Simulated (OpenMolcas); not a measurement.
**Tc³⁺ among point charges: CASSCF and CASPT2 levels and susceptibility**

How does a field of 6 point charges split the states of Tc³⁺, and what χT follows?

The numbers are computed with OpenMolcas 26.06 (state-averaged CASSCF and CASPT2, spin-orbit coupling by RASSI with atomic mean-field integrals), except any that are marked as measured or tabulated.

### 1 Starting point

* Species: Tc³⁺ (technetium, Z = 43, 40 electrons)
* Basis: ANO-RCC-VTZP [7s6p4d2f1g], 68 functions
* Scalar Hamiltonian: DKH2, point nucleus
* Inactive shells: 1s 2s 2p 3s 3p 3d 4s 4p
* Active space: 4 electrons in 5 orbitals (4d)
* Some configurations of this space: 4d4
* Orbitals: optimised for each spin and parity, averaged over all roots

The outer shells:

4d4
```
4d [↑ ][↑ ][↑ ][↑ ][  ]
```

The ion sits among 6 point charges of -1.36 e arranged as an octahedron (Oh), 1.88 Å from the ion.

The work runs as a chain of OpenMolcas steps in one folder; each step below is one input file. Labels, J, g values, rates, χT and fits are worked out afterwards by a script from the matrices that RASSI stores. The input lists half of the charges; inversion (Group=XYZ) makes the rest.

### 2 Basis and integrals

Input file a.inp:

```
&GATEWAY
Coord
1

Tc 0.0 0.0 0.0
Basis=ANO-RCC-VTZP
Group=XYZ
NoMove
AngMom=0.0 0.0 0.0
AMFI
XField
3 Angstrom 0
1.880000 0.000000 0.000000 -1.360000
0.000000 1.880000 0.000000 -1.360000
0.000000 0.000000 1.880000 -1.360000
&SEWARD
```

Run with:

```console
$ OMP_NUM_THREADS=1 MOLCAS_MEM=1689 MOLCAS_PROJECT=a pymolcas a.inp > a.log
```

The log of the run:

```text
Basis set label: TC.ANO-RCC...7S6P4D2F1G.

      Electronic valence basis set:
      ------------------
      Associated Effective Charge  43.000000 au
      Associated Actual Charge     43.000000 au
      Nuclear Model: Point charge

      Shell  nPrim  nBasis  Cartesian Spherical Contaminant
         s      21       7        X
         p      18       6        X
         d      13       4                 X
         f       6       2                 X
         g       4       1                 X
                  Relativistic Douglas-Kroll-Hess integrals:
                    - DKH order of Hamiltonian: 2
                    - DKH order of Properties : 0
                  Atomic mean-field integrals
```

### 3 Reference wave functions, quintets of even parity, 5 roots

Input file a.inp:

```
&RASSCF
FileOrb=start.orb
Symmetry=1
Spin=5
nActEl=4 0 0
Inactive=9 9
Ras2=5 0
CIRoot=5 5 1
SDav=5
CIMx=300
Iter=120 100
PrWF=0.3
OrbListing=Nothing
MaxOrb=0
>>> COPY $Project.JobIph JOB001
```

start.orb holds the contracted functions of the basis, ordered by shell, or the orbitals of the step before.

The log of the run (excerpt; [...] marks lines left out):

```text
[...]
      Number of active orbitals                  5
[...]
      Spin quantum number                      2.0
[...]
      Active orbitals                            5   0
[...]
      Number of CSFs                             5
      Number of root(s) required                 5
[...]
      Convergence after  7 iterations
[...]
      Natural orbitals and occupation numbers for root  1
      sym 1:   1.000000   1.000000   1.000000   1.000000   0.000000
      Natural orbitals and occupation numbers for root  2
      sym 1:   1.000000   0.000000   1.000000   1.000000   1.000000
      Natural orbitals and occupation numbers for root  3
      sym 1:   0.000000   1.000000   1.000000   1.000000   1.000000
::    RASSCF root number  1 Total energy:  -4287.62642115
::    RASSCF root number  2 Total energy:  -4287.62642115
::    RASSCF root number  3 Total energy:  -4287.57958833
::    RASSCF root number  4 Total energy:  -4287.57958833
::    RASSCF root number  5 Total energy:  -4287.57958833
```

### 4 Reference wave functions, triplets of even parity, 45 roots

Input file a.inp:

```
&RASSCF
FileOrb=start.orb
Symmetry=1
Spin=3
nActEl=4 0 0
Inactive=9 9
Ras2=5 0
CIRoot=45 45 1
SDav=45
CIMx=300
Iter=120 100
PrWF=0.3
OrbListing=Nothing
MaxOrb=0
>>> COPY $Project.JobIph JOB002
```

The log of the run (excerpt; [...] marks lines left out):

```text
[...]
      Number of active orbitals                  5
[...]
      Spin quantum number                      1.0
[...]
      Active orbitals                            5   0
[...]
      Number of CSFs                            45
      Number of root(s) required                45
[...]
      Convergence after  8 iterations
[...]
      Natural orbitals and occupation numbers for root  1
      sym 1:   1.912989   0.023174   0.993358   1.005641   0.064838
      Natural orbitals and occupation numbers for root  2
      sym 1:   1.912875   0.064975   0.993260   1.005753   0.023138
      Natural orbitals and occupation numbers for root  3
      sym 1:   0.999879   0.023705   1.000098   1.906287   0.070031
::    RASSCF root number  1 Total energy:  -4287.58342506
::    RASSCF root number  2 Total energy:  -4287.58342506
::    RASSCF root number  3 Total energy:  -4287.58342506
[...]
::    RASSCF root number 27 Total energy:  -4287.47485774
::    RASSCF root number 28 Total energy:  -4287.47464721
::    RASSCF root number 29 Total energy:  -4287.47464721
::    RASSCF root number 30 Total energy:  -4287.46956977
```

### 5 Reference wave functions, singlets of even parity, 50 roots

Input file a.inp:

```
&RASSCF
FileOrb=start.orb
Symmetry=1
Spin=1
nActEl=4 0 0
Inactive=9 9
Ras2=5 0
CIRoot=50 50 1
SDav=50
CIMx=300
Iter=120 100
PrWF=0.3
OrbListing=Nothing
MaxOrb=0
>>> COPY $Project.JobIph JOB003
```

The log of the run (excerpt; [...] marks lines left out):

```text
[...]
      Number of active orbitals                  5
[...]
      Spin quantum number                      0.0
[...]
      Active orbitals                            5   0
[...]
      Number of CSFs                            50
      Number of root(s) required                50
[...]
      Convergence after  7 iterations
[...]
      Natural orbitals and occupation numbers for root  1
      sym 1:   1.827494   1.280793   0.038467   0.081913   0.771332
      Natural orbitals and occupation numbers for root  2
      sym 1:   1.342285   1.800875   0.042066   0.078233   0.736541
      Natural orbitals and occupation numbers for root  3
      sym 1:   1.301994   0.758613   0.080921   0.038121   1.820351
::    RASSCF root number  1 Total energy:  -4287.54252176
::    RASSCF root number  2 Total energy:  -4287.54252176
::    RASSCF root number  3 Total energy:  -4287.54252176
[...]
::    RASSCF root number 27 Total energy:  -4287.43543834
::    RASSCF root number 28 Total energy:  -4287.42519695
::    RASSCF root number 29 Total energy:  -4287.41470525
::    RASSCF root number 30 Total energy:  -4287.41470525
```

### 6 RASSI: spin-orbit coupling between the states

Input file a.inp:

```
&RASSI
NrOfJobIphs=3 5 45 50
1 2 3 4 5
1 2 3 4 5 6 7 8 9 10 11 12 13 14 15 16 17 18 19 20 21 22 23 24 25 26 27
28 29 30 31 32 33 34 35 36 37 38 39 40 41 42 43 44 45
1 2 3 4 5 6 7 8 9 10 11 12 13 14 15 16 17 18 19 20 21 22 23 24 25 26 27
28 29 30 31 32 33 34 35 36 37 38 39 40 41 42 43 44 45 46 47 48 49 50
IphNames
JOB001
JOB002
JOB003
EJob
SpinOrbit
DIPRint=1.0
SOCoupling=1000.0
Subsets=2
Property=9
'ANGMOM' 1 'ANGMOM' 2 'ANGMOM' 3 'MLTPL  1' 1 'MLTPL  1' 2 'MLTPL  1' 3
'AMFI' 1 'AMFI' 2 'AMFI' 3
SOProperty=3
'ANGMOM' 1 'ANGMOM' 2 'ANGMOM' 3
```

The log of the run (excerpt; [...] marks lines left out):

```text
SPIN-FREE ENERGIES:
  (Shifted by EMIN (a.u.) =      -4287.6264211477)
 SF State       Relative EMIN(au)   Rel lowest level(eV)    D:o, cm**(-1)      L_eff
     1             0.0000000000        0.0000000000              0.0000         2.0
     2             0.0000000000        0.0000000000              0.0000         2.0
     6             0.0429960850        1.1699830758           9436.5499         4.0
     7             0.0429960850        1.1699830758           9436.5499         4.0
     8             0.0429960850        1.1699830758           9436.5499         4.0
     3             0.0468328174        1.2743858836          10278.6153         2.0
     4             0.0468328174        1.2743858836          10278.6153         2.0
     5             0.0468328174        1.2743858836          10278.6153         2.0
     9             0.0810803871        2.2063097305          17795.0881         4.9
    10             0.0810803871        2.2063097305          17795.0881         4.9
[...]
Eigenvalues of complex Hamiltonian:
   -----------------------------------
  (Shifted by EMIN (a.u.) =      -4287.6264211477)
 SO State       Relative EMIN(au)   Rel lowest level(eV)    D:o, cm**(-1)     J-value
     1            -0.0021418073        0.0000000000              0.0000         2.1
     2            -0.0015757022        0.0154045045            124.2457         2.4
     3            -0.0015757022        0.0154045045            124.2457         2.4
     4            -0.0015757022        0.0154045045            124.2457         1.5
     5            -0.0010534497        0.0296157201            238.8669         2.3
     6            -0.0010534497        0.0296157201            238.8669         2.2
     7            -0.0007090065        0.0389884961            314.4634         2.3
     8            -0.0007090065        0.0389884960            314.4634         2.3
     9            -0.0007090065        0.0389884960            314.4634         2.3
    10            -0.0003561161        0.0485911330            391.9139         2.4
    11             0.0389522436        1.1182260915           9019.1017         3.4
[...]
```

These steps took 39 s in all on 1 thread, shared host.

Spin-free states, with their symmetry labels:

| state | degeneracy | E (cm-1) | free-ion L (%) |
| --- | --- | --- | --- |
| 5E | 2 | 0 | D (100) |
| 3T1 | 3 | 9437 | H (46) |
| 5T2 | 3 | 10279 | D (100) |
| 3E | 2 | 17795 | H (91) |
| 3T1 | 3 | 18271 | H (44) |
| 1T2 | 3 | 18414 | G (51) |
| 3T2 | 3 | 19001 | F (53) |
| 1E | 2 | 19213 | I (71) |
| 3A2 | 1 | 20883 | F (100) |
| 3A1 | 1 | 20970 | G (100) |
| 1A1 | 1 | 24282 | G (41) |
| 3E | 2 | 24461 | G (63) |
| 1A2 | 1 | 26505 | I (96) |
| 1T2 | 3 | 26644 | I (61) |
| 3T1 | 3 | 26716 | H (56) |
| 1T1 | 3 | 28375 | I (47) |
| 3T2 | 3 | 28511 | H (45) |
| 3T1 | 3 | 29514 | F (38) |
| 1E | 2 | 31540 | D (57) |
| 3T2 | 3 | 33264 | D (37) |
| 3E | 2 | 33311 | D (64) |
| 3T2 | 3 | 34425 | D (43) |
| 1T2 | 3 | 36480 | I (88) |
| 3T1 | 3 | 36808 | P (42) |

With spin-orbit coupling:

| E (cm-1) | Degeneracy | Label | 2S+1 |
| --- | --- | --- | --- |
| 0.0 | 1 | A1 | 5 |
| 124.2 | 3 | T1 | 5 |
| 238.9 | 2 | E | 5 |
| 314.5 | 3 | T2 | 5 |
| 391.9 | 1 | A2 | 5 |
| 9019 | 1 | A1 | 3 |
| 9538 | 3 | T1 | 3 |
| 9964 | 3 | T2 | 3 |
| 10106 | 2 | E | 3 |
| 10143 | 1 | A1 | 5 |
| 10145 | 3 | T1 | 5 |
| 10196 | 3 | T2 | 5 |
| 10793 | 3 | T1 | 5 |
| 10794 | 2 | E | 5 |
| 11188 | 3 | T2 | 5 |
| 17380 | 3 | T2 | 3 |
| 17815 | 1 | A1 | 3 |
| 18064 | 3 | T1 | 3 |
| 18121 | 2 | E | 3 |
| 18252 | 3 | T1 | 3 |
| 18529 | 3 | T2 | 3 |
| 19314 | 3 | T1 | 3 |
| 19327 | 2 | E | 3 |
| 19567 | 3 | T2 | 3 |

The table of states holds 24 of 43 computed; the rest, higher up, is left out.

Powder χT (cm³ K/mol): 0.05 at 2 K, 0.14 at 5 K, 0.27 at 10 K, 0.54 at 20 K, 1.29 at 50 K, 1.99 at 100 K, 2.29 at 150 K, 2.44 at 200 K, 2.52 at 250 K, 2.57 at 300 K.

A ligand-field fit to the states below 45000 cm-1 gives 10Dq = 10699 cm-1, B = 834 cm-1 and C = 3410 cm-1 (C/B = 4.09), with a deviation of 237 cm-1.

### 7 CASPT2: IPEA 0.25, imaginary shift 0.1 (closed shells correlated: 4s 4p)

Input file a.inp:

```
>>> COPY JOB001 $Project.JobIph
&CASPT2
Multistate=5 1 2 3 4 5
NoMult
Frozen=8 6
IPEA=0.25
Imaginary=0.1
MaxIter=60
WThr=0.0 0.3 0.05
PrWF=0.5
NoMix
>>> COPY JOB002 $Project.JobIph
&CASPT2
Multistate=45 1 2 3 4 5 6 7 8 9 10 11 12 13 14 15 16 17 18 19 20 21 22
23 24 25 26 27 28 29 30 31 32 33 34 35 36 37 38 39 40 41 42 43 44 45
NoMult
Frozen=8 6
IPEA=0.25
Imaginary=0.1
MaxIter=60
WThr=0.0 0.3 0.05
PrWF=0.5
NoMix
>>> COPY JOB003 $Project.JobIph
&CASPT2
Multistate=50 1 2 3 4 5 6 7 8 9 10 11 12 13 14 15 16 17 18 19 20 21 22
23 24 25 26 27 28 29 30 31 32 33 34 35 36 37 38 39 40 41 42 43 44 45 46
47 48 49 50
NoMult
Frozen=8 6
IPEA=0.25
Imaginary=0.1
MaxIter=60
WThr=0.0 0.3 0.05
PrWF=0.5
NoMix
```

Run with:

```console
$ OMP_NUM_THREADS=1 MOLCAS_MEM=1689 MOLCAS_PROJECT=a pymolcas a.inp > a.log
```

The log of the run (excerpt; [...] marks lines left out):

```text
[...]
      Active orbitals                            5   0
[...]
      E2 (Variational):          -0.3291728801
      Total energy:           -4287.9555940278
[...]
::    CASPT2 Root  1     Total energy:  -4287.95559403
::    CASPT2 Root  2     Total energy:  -4287.95555229
[...]
::    CASPT2 Root 27     Total energy:  -4287.79390178
::    CASPT2 Root 28     Total energy:  -4287.78575858
::    CASPT2 Root 29     Total energy:  -4287.76715730
::    CASPT2 Root 30     Total energy:  -4287.76731115
```

This run took 23 s in all on 1 thread, shared host.

SS-CASPT2: lowest energy less the reference's lowest, -0.3292 hartree; reference weights 0.919 to 0.944.

Spin-free states, with their symmetry labels:

| state | degeneracy | E (cm-1) | free-ion L (%) |
| --- | --- | --- | --- |
| 5E | 2 | 0 | D (100) |
| 3T1 | 3 | 7804 | H (46) |
| 5T2 | 3 | 10216 | D (100) |
| 3T1 | 3 | 15229 | H (44) |
| 1T2 | 3 | 15448 | G (51) |
| 3E | 2 | 15496 | H (91) |
| 3T2 | 3 | 15919 | F (53) |
| 1E | 2 | 15988 | I (71) |
| 3A2 | 1 | 17540 | F (100) |
| 3A1 | 1 | 17589 | G (100) |
| 1A1 | 1 | 19989 | G (41) |
| 3E | 2 | 20620 | G (63) |
| 1T2 | 3 | 22974 | I (61) |
| 1A2 | 1 | 22998 | I (96) |
| 3T1 | 3 | 23952 | H (56) |
| 1T1 | 3 | 24582 | I (47) |
| 3T2 | 3 | 25768 | H (45) |
| 1E | 2 | 25842 | D (57) |
| 3T1 | 3 | 27401 | F (38) |
| 3T2 | 3 | 28325 | D (37) |
| 3E | 2 | 29121 | D (64) |
| 3T2 | 3 | 30593 | D (43) |
| 1T2 | 3 | 33417 | I (88) |
| 3T1 | 3 | 33518 | P (42) |

With spin-orbit coupling:

```
E (cm-1)  Degeneracy  Label  2S+1
       0           1     A1     5
     150           3     T1     5
     280           2      E     5
     360           3     T2     5
     450           1     A2     5
    7430           1     A1     3
    7980           3     T1     3
    8400           3     T2     3
    8510           2      E     3
   10030           1     A1     5
   10070           3     T1     5
   10110           3     T2     5
   10680           2      E     5
   10700           3     T1     5
   11060           3     T2     5
   14690           3     T2     1
   14970           1     A1     3
   15150           2      E     3
   15340           3     T1     3
   15800           3     T1     3
   16070           3     T2     3
   16350           2      E     3
   16390           3     T1     3
   16600           3     T2     3
```

Powder χT (cm³ K/mol): 0.04 at 2 K, 0.11 at 5 K, 0.22 at 10 K, 0.45 at 20 K, 1.09 at 50 K, 1.82 at 100 K, 2.17 at 150 K, 2.35 at 200 K, 2.45 at 250 K, 2.52 at 300 K.

A ligand-field fit to the states below 45000 cm-1 gives 10Dq = 10669 cm-1, B = 614 cm-1 and C = 3065 cm-1 (C/B = 4.99), with a deviation of 497 cm-1.

### 8 The methods side by side

A. CASSCF
B. SS-CASPT2, IPEA 0.25, imaginary shift 0.1 (closed shells correlated: 4s 4p)

| method | ground state | first state of that spin (cm-1) | first gap with spin-orbit (cm-1) | χT at 300 K |
| --- | --- | --- | --- | --- |
| A | 5E | 5T2 10280 | 124.2 | 2.57 |
| B | 5E | 5T2 10220 | 149.2 | 2.52 |

### 9 What came out

```
                                            quantity                                                                        value
                                              method  SS-CASPT2, IPEA 0.25, imaginary shift 0.1 (closed shells correlated: 4s 4p)
                              spin-free ground state                                               5E, 2-fold in its orbital part
first state of the same spin within the active space                                                            5T2 at 10200 cm⁻¹
                                        lowest level                                                                    1-fold A1
                                          next level                                                                   149.2 cm⁻¹
                                         χT at 300 K                                                               2.52 cm³ K/mol
                           effective moment at 300 K                                                                      4.49 μB
```

Cost by method:

| method | time of its own steps | time with the reference |
| --- | --- | --- |
| A. CASSCF | 39 s | 39 s |
| B. SS-CASPT2, IPEA 0.25, imaginary shift 0.1, +4s 4p | 23 s | 62 s |

Times are of one thread on a shared host.

The spin-free ground state (5E) comes to 100 % from free-ion D terms and keeps the highest spin of the shell. χT at 300 K is 2.52, against 3.01 cm³ K/mol for the spin alone, so spin-orbit coupling lowers it. An active space of the d shell alone favours high spin; real ions in strong fields can be low spin. A ligand-field fit to the states below 45000 cm-1 gives 10Dq = 10669 cm-1, B = 614 cm-1 and C = 3065 cm-1 (C/B = 4.99), with a deviation of 497 cm-1. CASPT2 does not keep the components of a term degenerate, and the means are used. An orbital doublet at a regular site is open to a Jahn-Teller distortion, which this geometry leaves out. The field of point charges can differ much from that of real complexes. With metal d orbitals alone active, the gaps between spin states are rough; where two lie within a few thousand cm-1, their order is open. This is an electrostatic model: the charges have no orbitals.
